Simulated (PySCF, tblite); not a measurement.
# C3H7IS, a complex of two parts: infrared bands, NMR shifts, interaction energy and electronic excitations, part 3 of 4

tblite 0.8.0 and PySCF 2.14.0. Atoms count from 0, parts from 1. The steps go on from the part before.

## Step 7: Counterpoise and decomposition: OPBE-D3(BJ)/cc-pVDZ I:def2-SVP

Job settings and geometry (Å):

```
{"job": {"kind": "inter", "xc": "OPBE", "basis": {"default": "cc-pVDZ", "I": "def2-SVP"}, "disp": "d3bj"}, "charge": 0, "multiplicity": 1, "parts": [{"atoms": "0-4", "charge": 0, "multiplicity": 1}, {"atoms": "5-11", "charge": 0, "multiplicity": 1}]}
C     -0.188174     0.039267    -0.190568
I      1.710635    -0.310493    -1.113220
H     -0.196627    -0.475422     0.761544
H     -0.300271     1.106811    -0.051369
H     -0.955374    -0.350592    -0.848800
C     -0.169243    -1.146619    -4.599199
C     -0.042637    -2.563252    -4.192890
S     -1.319244    -1.653537    -3.312127
H      0.593254    -0.448671    -4.281520
H     -0.628938    -0.913921    -5.550149
H     -0.412511    -3.332263    -4.857991
H      0.807398    -2.852798    -3.590104
```

Level: OPBE-D3(BJ)/cc-pVDZ I:def2-SVP interaction energy, counterpoise and uncorrected, gas phase.

The program printed:

```text
part 1, own basis, geometry of the cluster
coarse grid: 20624 points
cycle   1  E = -336.0878047062  dE = -2.912e+01  |g| = 3.297e+00  |ddm| = 9.172e+00
cycle   2  E = -331.8235299638  dE =  4.264e+00  |g| = 3.702e+00  |ddm| = 1.583e+01
cycle   3  E = -337.1357424050  dE = -5.312e+00  |g| = 1.468e+00  |ddm| = 1.489e+01
cycle   4  E = -337.8571273092  dE = -7.214e-01  |g| = 7.396e-01  |ddm| = 3.410e+00
cycle   5  E = -337.9967922911  dE = -1.397e-01  |g| = 2.464e-01  |ddm| = 1.462e+00
cycle   6  E = -338.0135291018  dE = -1.674e-02  |g| = 2.612e-02  |ddm| = 4.194e-01
cycle   7  E = -338.0137099102  dE = -1.808e-04  |g| = 5.692e-03  |ddm| = 3.912e-02
cycle   8  E = -338.0137190030  dE = -9.093e-06  |g| = 1.778e-03  |ddm| = 1.069e-02
final grid: 41368 points
cycle   9  E = -338.0137498207  dE =  1.234e-07  |g| = 1.891e-03  |ddm| = 6.040e-03
cycle  10  E = -338.0137489623  dE =  8.584e-07  |g| = 2.504e-03  |ddm| = 6.896e-03
cycle  11  E = -338.0137510410  dE = -2.079e-06  |g| = 6.609e-04  |ddm| = 4.374e-03
cycle  12  E = -338.0137511744  dE = -1.334e-07  |g| = 1.907e-05  |ddm| = 1.007e-03
cycle  13  E = -338.0137511746  dE = -1.301e-10  |g| = 1.342e-06  |ddm| = 3.190e-05
converged SCF energy = -338.0137511746

part 2, own basis, geometry of the cluster
coarse grid: 6280 points
cycle   1  E = -476.7181673965  dE =  2.588e-01  |g| = 2.447e-01  |ddm| = 4.900e+00
cycle   2  E = -476.7052328579  dE =  1.293e-02  |g| = 3.446e-01  |ddm| = 1.259e+00
cycle   3  E = -476.7358536240  dE = -3.062e-02  |g| = 7.408e-02  |ddm| = 6.157e-01
cycle   4  E = -476.7375487993  dE = -1.695e-03  |g| = 1.973e-02  |ddm| = 1.752e-01
cycle   5  E = -476.7376709501  dE = -1.222e-04  |g| = 3.386e-03  |ddm| = 3.968e-02
cycle   6  E = -476.7376741551  dE = -3.205e-06  |g| = 4.656e-04  |ddm| = 5.650e-03
final grid: 55656 points
cycle   7  E = -476.7454720450  dE =  2.208e-05  |g| = 1.898e-02  |ddm| = 9.811e-02
cycle   8  E = -476.7451078723  dE =  3.642e-04  |g| = 3.966e-02  |ddm| = 9.609e-02
cycle   9  E = -476.7455712151  dE = -4.633e-04  |g| = 1.901e-03  |ddm| = 6.525e-02
cycle  10  E = -476.7455724910  dE = -1.276e-06  |g| = 2.269e-04  |ddm| = 3.305e-03
cycle  11  E = -476.7455725067  dE = -1.568e-08  |g| = 4.314e-05  |ddm| = 4.531e-04
cycle  12  E = -476.7455725072  dE = -5.472e-10  |g| = 9.766e-06  |ddm| = 1.353e-04
converged SCF energy = -476.7455725072

part 1, own basis, relaxed alone
coarse grid: 20624 points
cycle   1  E = -336.0886677448  dE = -2.912e+01  |g| = 3.296e+00  |ddm| = 9.170e+00
cycle   2  E = -331.8177199895  dE =  4.271e+00  |g| = 3.700e+00  |ddm| = 1.583e+01
cycle   3  E = -337.1321579138  dE = -5.314e+00  |g| = 1.470e+00  |ddm| = 1.489e+01
cycle   4  E = -337.8580331725  dE = -7.259e-01  |g| = 7.371e-01  |ddm| = 3.412e+00
cycle   5  E = -337.9965039880  dE = -1.385e-01  |g| = 2.481e-01  |ddm| = 1.460e+00
cycle   6  E = -338.0134796770  dE = -1.698e-02  |g| = 2.633e-02  |ddm| = 4.220e-01
cycle   7  E = -338.0136639108  dE = -1.842e-04  |g| = 5.686e-03  |ddm| = 3.946e-02
cycle   8  E = -338.0136729463  dE = -9.035e-06  |g| = 1.768e-03  |ddm| = 1.065e-02
final grid: 41368 points
cycle   9  E = -338.0136924838  dE =  1.298e-07  |g| = 1.884e-03  |ddm| = 6.014e-03
cycle  10  E = -338.0136916056  dE =  8.782e-07  |g| = 2.511e-03  |ddm| = 6.883e-03
cycle  11  E = -338.0136936937  dE = -2.088e-06  |g| = 6.621e-04  |ddm| = 4.382e-03
cycle  12  E = -338.0136938278  dE = -1.341e-07  |g| = 1.856e-05  |ddm| = 1.008e-03
cycle  13  E = -338.0136938280  dE = -1.253e-10  |g| = 1.311e-06  |ddm| = 3.115e-05
converged SCF energy = -338.0136938280

part 2, own basis, relaxed alone
coarse grid: 6280 points
cycle   1  E = -476.7179291992  dE =  2.562e-01  |g| = 2.442e-01  |ddm| = 4.900e+00
cycle   2  E = -476.7049965599  dE =  1.293e-02  |g| = 3.442e-01  |ddm| = 1.256e+00
cycle   3  E = -476.7355414282  dE = -3.054e-02  |g| = 7.408e-02  |ddm| = 6.146e-01
cycle   4  E = -476.7372353649  dE = -1.694e-03  |g| = 1.980e-02  |ddm| = 1.755e-01
cycle   5  E = -476.7373585825  dE = -1.232e-04  |g| = 3.386e-03  |ddm| = 3.989e-02
cycle   6  E = -476.7373617893  dE = -3.207e-06  |g| = 4.662e-04  |ddm| = 5.643e-03
final grid: 55656 points
cycle   7  E = -476.7455159237  dE =  2.150e-05  |g| = 1.879e-02  |ddm| = 9.977e-02
cycle   8  E = -476.7451568785  dE =  3.590e-04  |g| = 3.935e-02  |ddm| = 9.518e-02
cycle   9  E = -476.7456134289  dE = -4.566e-04  |g| = 1.849e-03  |ddm| = 6.469e-02
cycle  10  E = -476.7456146331  dE = -1.204e-06  |g| = 2.181e-04  |ddm| = 3.196e-03
cycle  11  E = -476.7456146476  dE = -1.449e-08  |g| = 4.219e-05  |ddm| = 4.412e-04
cycle  12  E = -476.7456146481  dE = -5.256e-10  |g| = 1.001e-05  |ddm| = 1.326e-04
converged SCF energy = -476.7456146481

cluster
final grid: 97024 points
cycle   1  E = -814.7553217003  dE = -2.698e-03  |g| = 2.536e-02  |ddm| = 3.429e-01
cycle   2  E = -814.7548078628  dE =  5.138e-04  |g| = 4.865e-02  |ddm| = 1.119e-01
cycle   3  E = -814.7555348744  dE = -7.270e-04  |g| = 4.945e-03  |ddm| = 7.579e-02
cycle   4  E = -814.7555415288  dE = -6.654e-06  |g| = 1.367e-03  |ddm| = 1.047e-02
cycle   5  E = -814.7555420670  dE = -5.382e-07  |g| = 5.692e-04  |ddm| = 3.050e-03
cycle   6  E = -814.7555421600  dE = -9.295e-08  |g| = 1.307e-04  |ddm| = 1.001e-03
cycle   7  E = -814.7555421653  dE = -5.275e-09  |g| = 3.223e-05  |ddm| = 2.870e-04
cycle   8  E = -814.7555421655  dE = -2.678e-10  |g| = 1.117e-05  |ddm| = 7.146e-05
converged SCF energy = -814.7555421655

part 1 in the basis of the cluster
final grid: 97024 points
cycle   1  E = -338.0141347656  dE = -3.856e-04  |g| = 2.400e-03  |ddm| = 1.165e-01
cycle   2  E = -338.0141356047  dE = -8.391e-07  |g| = 2.307e-03  |ddm| = 1.005e-02
cycle   3  E = -338.0141373188  dE = -1.714e-06  |g| = 4.340e-04  |ddm| = 4.293e-03
cycle   4  E = -338.0141373305  dE = -1.163e-08  |g| = 3.964e-04  |ddm| = 1.252e-03
cycle   5  E = -338.0141373780  dE = -4.759e-08  |g| = 2.366e-05  |ddm| = 5.926e-04
cycle   6  E = -338.0141373782  dE = -1.446e-10  |g| = 6.102e-06  |ddm| = 4.495e-05
converged SCF energy = -338.0141373782

part 2 in the basis of the cluster
final grid: 97024 points
cycle   1  E = -476.7462804618  dE = -7.115e-04  |g| = 3.914e-03  |ddm| = 1.378e-01
cycle   2  E = -476.7462795081  dE =  9.537e-07  |g| = 4.598e-03  |ddm| = 2.297e-02
cycle   3  E = -476.7462859982  dE = -6.490e-06  |g| = 1.229e-03  |ddm| = 1.183e-02
cycle   4  E = -476.7462864079  dE = -4.097e-07  |g| = 4.975e-04  |ddm| = 2.574e-03
cycle   5  E = -476.7462864744  dE = -6.653e-08  |g| = 6.595e-05  |ddm| = 7.248e-04
cycle   6  E = -476.7462864754  dE = -9.514e-10  |g| = 3.071e-05  |ddm| = 1.368e-04
converged SCF energy = -476.7462864754

Interaction energy (kcal/mol)
  counterpoise       -3.248
  uncorrected        -3.942
  dispersion part    -6.312
  deformation        -0.033
  binding            -3.281

Decomposition of the uncorrected value (kcal/mol)
  electrostatic      -2.639
  Pauli               6.840
  orbital            -1.831
  dispersion         -6.312

Charge of each part in the cluster: -0.004 0.004
```

Run time: 83 s. Hardware: 1 thread of Intel Xeon at 2.50GHz, shared host; peak memory 0.61 GiB.

Counterpoise interaction energy: -3.25 kcal/mol.

(Continued in part 4 of 4.)
